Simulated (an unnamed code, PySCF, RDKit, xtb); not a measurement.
**Isomers of C4H6F3NO, a sample narrowed down**

Which of a sample of isomers of C4H6F3NO is the most stable in the gas at 298.15 K, and what are its properties? The sample is small against all isomers, and the most stable one of this formula need not be in it.

Plan: many cheap relaxations first (GFN2-xTB), then density-functional screening, relaxation at PBE-D3(BJ)/def2-SVP, vibrations (at GFN2-xTB) and a final energy. The numbers are computed, not measured.

**1. Possible bonding patterns**

Isomers were taken from a list of plausible structures; this is a sample, not all of them. That gives 14 candidates.

| label | SMILES | spin |
| --- | --- | --- |
| c059 | NC(=O)CCC(F)(F)F | singlet |
| c096 | N=C(CF)COC(F)F | singlet |
| c166 | CN(C)C(=O)C(F)(F)F | singlet |
| c265 | CCNC(=O)C(F)(F)F | singlet |
| c282 | C/N=C(/C)OC(F)(F)F | singlet |
| c314 | N=CCOC(F)(F)CF | singlet |
| c534 | O=CNCC(F)(F)CF | singlet |
| c536 | N=CCCOC(F)(F)F | singlet |
| c538 | C=N[C@H](OC)C(F)(F)F | singlet |
| c686 | CNC(=O)CC(F)(F)F | singlet |
| c689 | C[C@H](C(N)=O)C(F)(F)F | singlet |
| c692 | C/N=C/COC(F)(F)F | singlet |
| c904 | NC(=O)[C@H](CF)C(F)F | singlet |
| c907 | CN(C=O)CC(F)(F)F | singlet |

Candidates are built by distance geometry, with a force field where one applies, in up to four conformers (letters a to d).

**2. First filter: tight binding**

All 38 starts are relaxed the same way. One of them, c096b (taken from a list of plausible isomers, embedded by distance geometry and MMFF94), in full:

Input file start.xyz:

```xyz
15
c096b
C     -0.091716     0.521450     0.412556
C     -1.548912     0.114416     0.234400
C      0.961586    -0.111953    -0.410721
C      1.196963     1.718728    -1.851427
F     -2.340013     0.657912     1.214567
F      1.624104     2.008511    -3.092056
F      0.028479     2.397529    -1.694022
N      0.252002     1.398529     1.293396
O      0.950996     0.357278    -1.772937
H     -0.566495     1.742879     1.819125
H     -1.599671    -0.968322     0.287541
H     -1.893578     0.479572    -0.749151
H      0.757951    -1.225565    -0.447570
H      1.955287     0.048701     0.033355
H      1.937765     2.072438    -1.079154
```

Command:

```
$ xtb start.xyz --gfn 2 --opt
```

The log of the run, cut to the lines that bear on the results:

```text
* xtb version 6.7.1
[...]
          :  # basis functions                  42          :
[...]
          :  # electrons                        54          :
[...]
          :  Hamiltonian                  GFN2-xTB          :
[...]
          :  net charge                          0          :
          :  unpaired electrons                  0          :
[...]
   *** convergence criteria satisfied after 10 iterations ***
[...]
   *** GEOMETRY OPTIMIZATION CONVERGED AFTER 22 ITERATIONS ***
[...]
   *** convergence criteria satisfied after 3 iterations ***
[...]
         ::                     SUMMARY                     ::
         :::::::::::::::::::::::::::::::::::::::::::::::::::::
         :: total energy             -32.784752344696 Eh    ::
         :: gradient norm              0.000251499486 Eh/a0 ::
         :: HOMO-LUMO gap              3.728483084002 eV    ::
         ::.................................................::
         :: SCC energy               -33.006063756348 Eh    ::
         :: -> isotropic ES            0.068469139757 Eh    ::
         :: -> anisotropic ES         -0.001223720195 Eh    ::
         :: -> anisotropic XC         -0.008177831560 Eh    ::
         :: -> dispersion             -0.009420231987 Eh    ::
         :: repulsion energy           0.221311411652 Eh    ::
         :: add. restraining           0.000000000000 Eh    ::
         :: total charge              -0.000000000000 e     ::
         :::::::::::::::::::::::::::::::::::::::::::::::::::::
[...]
        27        2.0000           -0.4109179             -11.1816 (HOMO)
        28                         -0.2738986              -7.4532 (LUMO)
[...]
          | TOTAL ENERGY              -32.784752344696 Eh   |
          | GRADIENT NORM               0.000251499486 Eh/α |
          | HOMO-LUMO GAP               3.728483084002 eV   |
           -------------------------------------------------
[...]
```

Hardware: 4 threads of Arm Neoverse V1, shared host.

**3. The minima found**

38 of the 38 relaxations converged; 3 ended on a minimum already found. 35 distinct structures remain, the lowest 22 here:

```
label  start            SMILES after     spin  energy (kcal/mol)
c059b  drawn        NC(=O)CCC(F)(F)F  singlet                0.0
c059a  drawn        NC(=O)CCC(F)(F)F  singlet                0.5
c689c  drawn  C[C@H](C(N)=O)C(F)(F)F  singlet                0.9
c689b  drawn  C[C@H](C(N)=O)C(F)(F)F  singlet                1.1
c686a  drawn        CNC(=O)CC(F)(F)F  singlet                3.0
c282a  drawn      C/N=C(/C)OC(F)(F)F  singlet                3.0
c907a  drawn        CN(C=O)CC(F)(F)F  singlet                4.0
c907b  drawn        CN(C=O)CC(F)(F)F  singlet                5.2
c166a  drawn      CN(C)C(=O)C(F)(F)F  singlet                6.1
c265a  drawn        CCNC(=O)C(F)(F)F  singlet                7.2
c904a  drawn    NC(=O)[C@H](CF)C(F)F  singlet                7.6
c904b  drawn    NC(=O)[C@H](CF)C(F)F  singlet                9.5
c904d  drawn    NC(=O)[C@H](CF)C(F)F  singlet                9.5
c904c  drawn    NC(=O)[C@H](CF)C(F)F  singlet               10.7
c534b  drawn          O=CNCC(F)(F)CF  singlet               13.6
c534a  drawn          O=CNCC(F)(F)CF  singlet               15.4
c534d  drawn          O=CNCC(F)(F)CF  singlet               17.3
c692a  drawn        C/N=C/COC(F)(F)F  singlet               17.8
c692b  drawn        C/N=C/COC(F)(F)F  singlet               18.8
c692c  drawn        C/N=C/COC(F)(F)F  singlet               19.5
c536b  drawn          N=CCCOC(F)(F)F  singlet               22.4
c536d  drawn          N=CCCOC(F)(F)F  singlet               22.5
```

**4. Second filter: single points**

A choice of the minima (the low ones first, few conformers of a pattern, up to a cap) and the lowest that fell apart get a single point at r2SCAN-D4/def2-SVP on the tight-binding geometry, and one at HF/STO-3G for comparison. The lowest singlets are also tried as triplets at the same geometry (label ending in t). Within 30 kcal/mol but not screened, among others: c904d, c904c, c534d, c692c, c536b, c536d, c536a, c536c. The first, c059b:

Input file input.yaml:

```yaml
crystal:
  periodic: [false, false, false]
  atoms:
    - {symbol: C, position_ang: [-1.293394, 0.062299, -0.785148]}
    - {symbol: C, position_ang: [-0.311638, -0.508692, 0.233606]}
    - {symbol: C, position_ang: [0.568497, -1.574381, -0.414644]}
    - {symbol: C, position_ang: [1.552443, -2.146137, 0.582046]}
    - {symbol: F, position_ang: [2.344067, -3.080820, 0.040360]}
    - {symbol: F, position_ang: [2.366145, -1.207591, 1.096001]}
    - {symbol: F, position_ang: [0.941666, -2.723832, 1.631208]}
    - {symbol: "N", position_ang: [-2.113252, 1.006292, -0.271608]}
    - {symbol: O, position_ang: [-1.341811, -0.290590, -1.938246]}
    - {symbol: H, position_ang: [-2.787273, 1.443439, -0.877806]}
    - {symbol: H, position_ang: [-2.058123, 1.306456, 0.684817]}
    - {symbol: H, position_ang: [-0.874196, -0.939759, 1.064741]}
    - {symbol: H, position_ang: [0.307254, 0.303510, 0.621957]}
    - {symbol: H, position_ang: [-0.044636, -2.390347, -0.800486]}
    - {symbol: H, position_ang: [1.129569, -1.147927, -1.247666]}
basis:
  gaussian: {orbitals: def2-SVP}
hamiltonian: {xc: r2scan, dispersion: d4}
scf: {lower_state_search: off}
```

Command:

```
$ dft run input.yaml --threads 4 --pin off --max-ram 7830MiB --events-out events.jsonl --progress --plain --runs-dir runs
```

The log of the run, cut to the lines that bear on the results:

```text
Warning: RAYON_NUM_THREADS=4 ignored (pool sized by the plan → 4); use --threads N
Functional definition: r2SCAN
  name "r2SCAN"
[...]
1739 factors; their error is unknown
[...]
mean field -15914.92378507 eV, -584.8626615785 hartree, gradient 3.3e-6 eV, S^2 0.000000; 0 other end points of the search recorded, 0 dependent functions left out
reference -15914.92379328 eV, -584.8626618804 hartree; 36, 36 occupied and 120, 120 virtual orbitals, 1739 factors
Total energy: -15915.00772579 eV, -584.8657463432 hartree
Checks for a lower state left out: stability, starts, cluster_reference, orbital_swaps, neighbouring_geometries, increment
```

Wall time 2.3 s (4 threads of Arm Neoverse V1, shared host); peak memory 0.21 GiB.

Relative energies in kcal/mol, each column from its lowest structure that stays in one piece:

```csv
label,SMILES,spin,GFN2-xTB,HF/STO-3G,r2SCAN-D4/def2-SVP
c059a,NC(=O)CCC(F)(F)F,singlet,0.5,1.5,0.0
c059b,NC(=O)CCC(F)(F)F,singlet,0.0,0.0,0.0
c689b,C[C@H](C(N)=O)C(F)(F)F,singlet,1.1,1.1,0.6
c689c,C[C@H](C(N)=O)C(F)(F)F,singlet,0.9,1.3,1.1
c686a,CNC(=O)CC(F)(F)F,singlet,3.0,2.8,8.9
c265a,CCNC(=O)C(F)(F)F,singlet,7.2,5.4,13.0
c907a,CN(C=O)CC(F)(F)F,singlet,4.0,7.1,15.6
c907b,CN(C=O)CC(F)(F)F,singlet,5.2,7.2,15.7
c904a,NC(=O)[C@H](CF)C(F)F,singlet,7.6,17.5,17.9
c166a,CN(C)C(=O)C(F)(F)F,singlet,6.1,10.3,20.8
c904b,NC(=O)[C@H](CF)C(F)F,singlet,9.5,19.0,21.3
c534b,O=CNCC(F)(F)CF,singlet,13.6,20.2,26.3
c534a,O=CNCC(F)(F)CF,singlet,15.4,20.6,26.7
c282a,C/N=C(/C)OC(F)(F)F,singlet,3.0,6.4,29.0
c692a,C/N=C/COC(F)(F)F,singlet,17.8,14.6,40.4
c692b,C/N=C/COC(F)(F)F,singlet,18.8,15.5,40.9
c689bt,C[C@H](C(N)=O)C(F)(F)F,triplet,–,–,121.7
c059at,NC(=O)CCC(F)(F)F,triplet,–,–,125.0
```

Measured from c059a, GFN2-xTB misplaces c282a by 26 kcal/mol against r2SCAN-D4/def2-SVP, so minima dropped on its energies alone could hide the lowest isomer.

**5. Third filter: density-functional geometries**

6 candidates are relaxed at PBE-D3(BJ)/def2-SVP (chosen among the lowest in one piece, one conformer a pattern). The first, c059a:

Input file input.yaml:

```yaml
crystal:
  periodic: [false, false, false]
  atoms:
    - symbol: C
      position_ang: [-1.697176, -0.372328, 0.177464]
    - symbol: C
      position_ang: [-0.608652, 0.443990, 0.876390]
    - symbol: C
      position_ang: [0.707098, -0.334327, 0.873506]
    - symbol: C
      position_ang: [1.426853, -0.154894, -0.446573]
    - symbol: F
      position_ang: [1.827395, 1.120158, -0.628191]
    - symbol: F
      position_ang: [2.530633, -0.909303, -0.532680]
    - symbol: F
      position_ang: [0.667754, -0.452909, -1.509579]
    - symbol: N
      position_ang: [-2.593759, 0.360304, -0.516100]
    - symbol: O
      position_ang: [-1.769929, -1.573588, 0.281648]
    - symbol: H
      position_ang: [-3.317912, -0.126408, -1.018456]
    - symbol: H
      position_ang: [-2.478508, 1.344460, -0.679033]
    - symbol: H
      position_ang: [-0.933190, 0.594702, 1.907570]
    - symbol: H
      position_ang: [-0.483460, 1.420577, 0.407406]
    - symbol: H
      position_ang: [1.382133, 0.003115, 1.660593]
    - symbol: H
      position_ang: [0.492247, -1.398210, 1.003848]
basis:
  gaussian: {orbitals: def2-SVP}
hamiltonian: {xc: {name: PBE}, dispersion: d3bj}
scf: {lower_state_search: off}
relax: {f_tol: 0.006}
```

Command:

```
$ dft run input.yaml --threads 4 --pin off --max-ram 7830MiB --events-out events.jsonl --progress --plain --runs-dir runs
```

The log of the run, cut to the lines that bear on the results:

```text
Warning: RAYON_NUM_THREADS=4 ignored (pool sized by the plan → 4); use --threads N
[...]
Functional definition: PBE
  name "PBE"
[...]
1739 factors; their error is unknown
[...]
mean field -15905.73792173 eV, -584.5250873272 hartree, gradient 2.4e-6 eV, S^2 0.000000; 0 other end points of the search recorded, 0 dependent functions left out
[...]
reference -15905.73795315 eV, -584.5250884818 hartree; 36, 36 occupied and 120, 120 virtual orbitals, 1739 factors
[...]
Atom 11 at    -0.938485     0.544662     1.929008 Å, force     0.001367    -0.000914    -0.000271 eV/Å
Atom 12 at    -0.496389     1.450529     0.461567 Å, force    -0.000478    -0.000044     0.000663 eV/Å
Atom 13 at     1.397782     0.022062     1.652177 Å, force    -0.000018    -0.000040    -0.000526 eV/Å
Atom 14 at     0.517616    -1.404608     1.001410 Å, force    -0.000153     0.000423    -0.000341 eV/Å
Dipole moment:    -0.369413     0.654046     0.141377 e Å
Checks for a lower state left out: stability, starts, cluster_reference, orbital_swaps, neighbouring_geometries, increment
```

Run time: 17 s. Hardware: 4 threads of Arm Neoverse V1, shared host; peak memory 0.21 GiB.

Energy change by step (eV): 0.0000, -0.0807, -0.0875, -0.0885, -0.0893, -0.0895, -0.0899, -0.0900, 0.8742, -0.0901.

After the run. Bond lengths: C1–C2 1.536 Å, C2–C3 1.528 Å, C3–C4 1.514 Å, C4–F5 1.362 Å, C4–F6 1.352 Å, C4–F7 1.357 Å, C1–N8 1.367 Å, C1–O9 1.227 Å, N8–H10 1.021 Å, N8–H11 1.018 Å, C2–H12 1.110 Å, C2–H13 1.109 Å, C3–H14 1.107 Å, C3–H15 1.109 Å. Some angles: C1–C2–C3 111.5°, C2–C1–N8 115.1°, C2–C1–O9 121.7°, N8–C1–O9 123.1°, C2–C3–C4 112.9°, C3–C4–F5 111.4°, C3–C4–F6 111.5°, C3–C4–F7 112.2°, F5–C4–F6 107.2°, F5–C4–F7 106.7°.

**6. The relaxed candidates**

| label | spin | r2SCAN-D4/def2-SVP (kcal/mol) | PBE-D3(BJ)/def2-SVP, relaxed (kcal/mol) | time |
| --- | --- | --- | --- | --- |
| c059a | singlet | 0.0 | 0.0 | 17 s |
| c689b | singlet | 0.6 | 0.2 | 27 s |
| c686a | singlet | 8.9 | 5.2 | 71 s |
| c265a | singlet | 13.0 | 11.2 | 21 s |
| c907a | singlet | 15.6 | 13.6 | 25 s |
| c904a | singlet | 17.9 | 16.5 | 20 s |

c059a: Bond lengths: C1–C2 1.536 Å, C2–C3 1.528 Å, C3–C4 1.514 Å, C4–F5 1.362 Å, C4–F6 1.352 Å, C4–F7 1.357 Å, C1–N8 1.367 Å, C1–O9 1.227 Å, N8–H10 1.021 Å, N8–H11 1.018 Å, C2–H12 1.110 Å, C2–H13 1.109 Å, C3–H14 1.107 Å, C3–H15 1.109 Å. Some angles: C1–C2–C3 111.5°, C2–C1–N8 115.1°, C2–C1–O9 121.7°, N8–C1–O9 123.1°, C2–C3–C4 112.9°, C3–C4–F5 111.4°, C3–C4–F6 111.5°, C3–C4–F7 112.2°, F5–C4–F6 107.2°, F5–C4–F7 106.7°.

c689b: Bond lengths: C1–C2 1.529 Å, C2–C3 1.556 Å, C2–C4 1.526 Å, C4–F5 1.351 Å, C4–F6 1.372 Å, C4–F7 1.351 Å, C3–N8 1.365 Å, C3–O9 1.225 Å, C1–H10 1.105 Å, C1–H11 1.107 Å, C1–H12 1.104 Å, C2–H13 1.112 Å, N8–H14 1.019 Å, N8–H15 1.020 Å. Some angles: C1–C2–C3 110.3°, C1–C2–C4 111.1°, C3–C2–C4 112.8°, C2–C3–N8 115.7°, C2–C3–O9 121.1°, N8–C3–O9 123.1°, C2–C4–F5 111.8°, C2–C4–F6 111.9°, C2–C4–F7 112.0°, F5–C4–F6 106.2°.

c686a: Bond lengths: C2–C3 1.540 Å, C3–C4 1.514 Å, C4–F5 1.350 Å, C4–F6 1.372 Å, C4–F7 1.350 Å, C1–N8 1.448 Å, C2–N8 1.368 Å, C2–O9 1.227 Å, C1–H10 1.111 Å, C1–H11 1.106 Å, C1–H12 1.111 Å, N8–H13 1.021 Å, C3–H14 1.109 Å, C3–H15 1.105 Å. Some angles: C2–C3–C4 116.6°, C3–C2–N8 115.3°, C3–C2–O9 120.6°, N8–C2–O9 124.0°, C3–C4–F5 112.1°, C3–C4–F6 111.7°, C3–C4–F7 111.4°, F5–C4–F6 106.9°, F5–C4–F7 107.9°, F6–C4–F7 106.6°.

c265a: Bond lengths: C1–C2 1.529 Å, C3–C4 1.554 Å, C4–F5 1.366 Å, C4–F6 1.343 Å, C4–F7 1.343 Å, C2–N8 1.455 Å, C3–N8 1.361 Å, C3–O9 1.223 Å, C1–H10 1.108 Å, C1–H11 1.110 Å, C1–H12 1.108 Å, C2–H13 1.111 Å, C2–H14 1.108 Å, N8–H15 1.022 Å. Some angles: C1–C2–N8 113.0°, C3–C4–F5 112.4°, C3–C4–F6 110.2°, C3–C4–F7 110.2°, F5–C4–F6 107.7°, F5–C4–F7 107.7°, F6–C4–F7 108.5°, C4–C3–N8 114.0°, C4–C3–O9 119.6°, N8–C3–O9 126.4°.

**7. Vibrations and thermal terms**

The lowest few in one piece go on as finalists (c907a, c904a drop out). In this search the thermal terms come from GFN2-xTB at its own nearest minimum. The first, c059a:

Input file start.xyz:

```xyz
15
c059a
C     -1.720214    -0.367625     0.167639
C     -0.611932     0.427214     0.874427
C      0.718241    -0.324708     0.849901
C      1.462761    -0.163813    -0.458873
F      1.797547     1.137303    -0.683492
F      2.609547    -0.879787    -0.466809
F      0.721149    -0.564770    -1.522014
N     -2.629111     0.387987    -0.518460
O     -1.801964    -1.587520     0.265104
H     -3.379516    -0.095859    -1.013074
H     -2.495505     1.384272    -0.680699
H     -0.938485     0.544662     1.929008
H     -0.496389     1.450529     0.461567
H      1.397782     0.022062     1.652177
H      0.517616    -1.404608     1.001410
```

Command:

```
$ xtb start.xyz --gfn 2 --ohess tight
```

The log of the run, cut to the lines that bear on the results:

```text
[...]
         ::                     SUMMARY                     ::
         :::::::::::::::::::::::::::::::::::::::::::::::::::::
         :: total energy             -32.832978681069 Eh    ::
         :: gradient norm              0.000099561878 Eh/a0 ::
         :: HOMO-LUMO gap              5.213947288203 eV    ::
         ::.................................................::
         :: SCC energy               -33.072779504763 Eh    ::
         :: -> isotropic ES            0.082290266413 Eh    ::
         :: -> anisotropic ES          0.002105207882 Eh    ::
         :: -> anisotropic XC         -0.014253631487 Eh    ::
         :: -> dispersion             -0.009479769462 Eh    ::
         :: repulsion energy           0.239800823693 Eh    ::
         :: add. restraining           0.000000000000 Eh    ::
         :: total charge              -0.000000000000 e     ::
         :::::::::::::::::::::::::::::::::::::::::::::::::::::
[...]
          | TOTAL ENERGY              -32.832978681070 Eh   |
          | TOTAL ENTHALPY            -32.718807476714 Eh   |
          | TOTAL FREE ENERGY         -32.764253043070 Eh   |
          | GRADIENT NORM               0.000099602491 Eh/α |
[...]
```

**8. Thermal terms of the finalists**

As xtb prints them, at 298.15 K, with its own treatment of low modes:

```
label                  SMILES     spin  lowest mode (cm⁻¹)  zero-point (kcal/mol)  G − E (kcal/mol)
c059a        NC(=O)CCC(F)(F)F  singlet                  22                   65.1              43.1
c689b  C[C@H](C(N)=O)C(F)(F)F  singlet                  39                   65.0              43.3
c686a        CNC(=O)CC(F)(F)F  singlet                  25                   64.9              42.8
c265a        CCNC(=O)C(F)(F)F  singlet                 19i                   65.2              43.0
```

c265a keeps an imaginary mode, a small one that points to a nearly free motion; the harmonic terms are rough for it.

**9. The final energy**

Each finalist gets a single point at CCSD(T)/def2-SVP + MP2/def2-TZVPP - MP2/def2-SVP.

c059a, CCSD(T)/def2-SVP:

Input file input.yaml:

```yaml
crystal:
  periodic: [false, false, false]
  atoms:
    - symbol: C
      position_ang: [-1.720214, -0.367625, 0.167639]
    - symbol: C
      position_ang: [-0.611932, 0.427214, 0.874427]
    - symbol: C
      position_ang: [0.718241, -0.324708, 0.849901]
    - symbol: C
      position_ang: [1.462761, -0.163813, -0.458873]
    - symbol: F
      position_ang: [1.797547, 1.137303, -0.683492]
    - symbol: F
      position_ang: [2.609547, -0.879787, -0.466809]
    - symbol: F
      position_ang: [0.721149, -0.564770, -1.522014]
    - symbol: "N"
      position_ang: [-2.629111, 0.387987, -0.518460]
    - symbol: O
      position_ang: [-1.801964, -1.587520, 0.265104]
    - symbol: H
      position_ang: [-3.379516, -0.095859, -1.013074]
    - symbol: H
      position_ang: [-2.495505, 1.384272, -0.680699]
    - symbol: H
      position_ang: [-0.938485, 0.544662, 1.929008]
    - symbol: H
      position_ang: [-0.496389, 1.450529, 0.461567]
    - symbol: H
      position_ang: [1.397782, 0.022062, 1.652177]
    - symbol: H
      position_ang: [0.517616, -1.404608, 1.001410]
basis:
  gaussian: {orbitals: def2-SVP}
correlation: {method: ccsd_t, frozen_orbitals: {C: 1, H: 0, O: 1, F: 1, "N": 1}}
```

Command:

```
$ dft run input.yaml --threads 4 --pin off --max-ram 7830MiB --events-out events.jsonl --progress --plain --runs-dir runs
```

The log of the run, cut to the lines that bear on the results:

```text
Warning: RAYON_NUM_THREADS=4 ignored (pool sized by the plan → 4); use --threads N
Functional definition: HF
  name "HF"
[...]
1554 factors; integrals over basis functions are off by at most 1.3e-3 eV
[...]
mean field -15841.93818623 eV, -582.1804902927 hartree, gradient 1.9e-6 eV, S^2 0.000000; 0 other end points of the search recorded, 0 dependent functions left out
9 core orbitals not correlated: weight in the atoms' cores, before any rotation towards them, 1.000 or more for the frozen orbitals, at most 0.000 for the correlated occupied ones
reference -15841.93818623 eV, -582.1804902927 hartree; 27, 27 occupied and 120, 120 virtual orbitals, 1554 factors
second order -39.14333550 eV of doubles, -0.00000000 eV of singles
cycle   1  -39.28941282 eV  change   -1.5e-1 eV  update   1.4e-1
[...]
cycle   9  -40.42242528 eV  change   -1.9e-5 eV  update   3.0e-5
perturbative correction -1.09277529 eV, -0.0401587512 hartree
Total energy: -15883.45338681 eV, -583.7061457738 hartree
```

Run time: 81 s. Hardware: 4 threads of Arm Neoverse V1, shared host; peak memory 1.8 GiB.

**10. c059a at MP2/def2-TZVPP**

Input file input.yaml:

```yaml
crystal:
  periodic: [false, false, false]
  atoms:
    - {symbol: C, position_ang: [-1.720214, -0.367625, 0.167639]}
    - {symbol: C, position_ang: [-0.611932, 0.427214, 0.874427]}
    - {symbol: C, position_ang: [0.718241, -0.324708, 0.849901]}
    - {symbol: C, position_ang: [1.462761, -0.163813, -0.458873]}
    - {symbol: F, position_ang: [1.797547, 1.137303, -0.683492]}
    - {symbol: F, position_ang: [2.609547, -0.879787, -0.466809]}
    - {symbol: F, position_ang: [0.721149, -0.564770, -1.522014]}
    - {symbol: N, position_ang: [-2.629111, 0.387987, -0.518460]}
    - {symbol: O, position_ang: [-1.801964, -1.587520, 0.265104]}
    - {symbol: H, position_ang: [-3.379516, -0.095859, -1.013074]}
    - {symbol: H, position_ang: [-2.495505, 1.384272, -0.680699]}
    - {symbol: H, position_ang: [-0.938485, 0.544662, 1.929008]}
    - {symbol: H, position_ang: [-0.496389, 1.450529, 0.461567]}
    - {symbol: H, position_ang: [1.397782, 0.022062, 1.652177]}
    - {symbol: H, position_ang: [0.517616, -1.404608, 1.001410]}
basis:
  gaussian: {orbitals: def2-TZVPP}
correlation: {method: mp2, frozen_orbitals: {C: 1, H: 0, O: 1, F: 1, "N": 1}}
```

Command:

```
$ dft run input.yaml --threads 4 --pin off --max-ram 7830MiB --events-out events.jsonl --progress --plain --runs-dir runs
```

The log of the run, cut to the lines that bear on the results:

```text
Warning: RAYON_NUM_THREADS=4 ignored (pool sized by the plan → 4); use --threads N
Functional definition: HF
  name "HF"
[...]
2276 factors; integrals over basis functions are off by at most 1.1e-3 eV
[...]
mean field -15861.00368783 eV, -582.8811345533 hartree, gradient 6.0e-6 eV, S^2 0.000000; 0 other end points of the search recorded, 0 dependent functions left out
9 core orbitals not correlated: weight in the atoms' cores, before any rotation towards them, 1.000 or more for the frozen orbitals, at most 0.000 for the correlated occupied ones
reference -15861.00368783 eV, -582.8811345533 hartree; 27, 27 occupied and 327, 327 virtual orbitals, 2276 factors
second order -50.01961165 eV of doubles, -0.00000000 eV of singles
Total energy: -15911.02329948 eV, -584.7193213770 hartree
```

Wall time 12 s (4 threads of Arm Neoverse V1, shared host); peak memory 1.4 GiB.

[end of part 1 of 2]
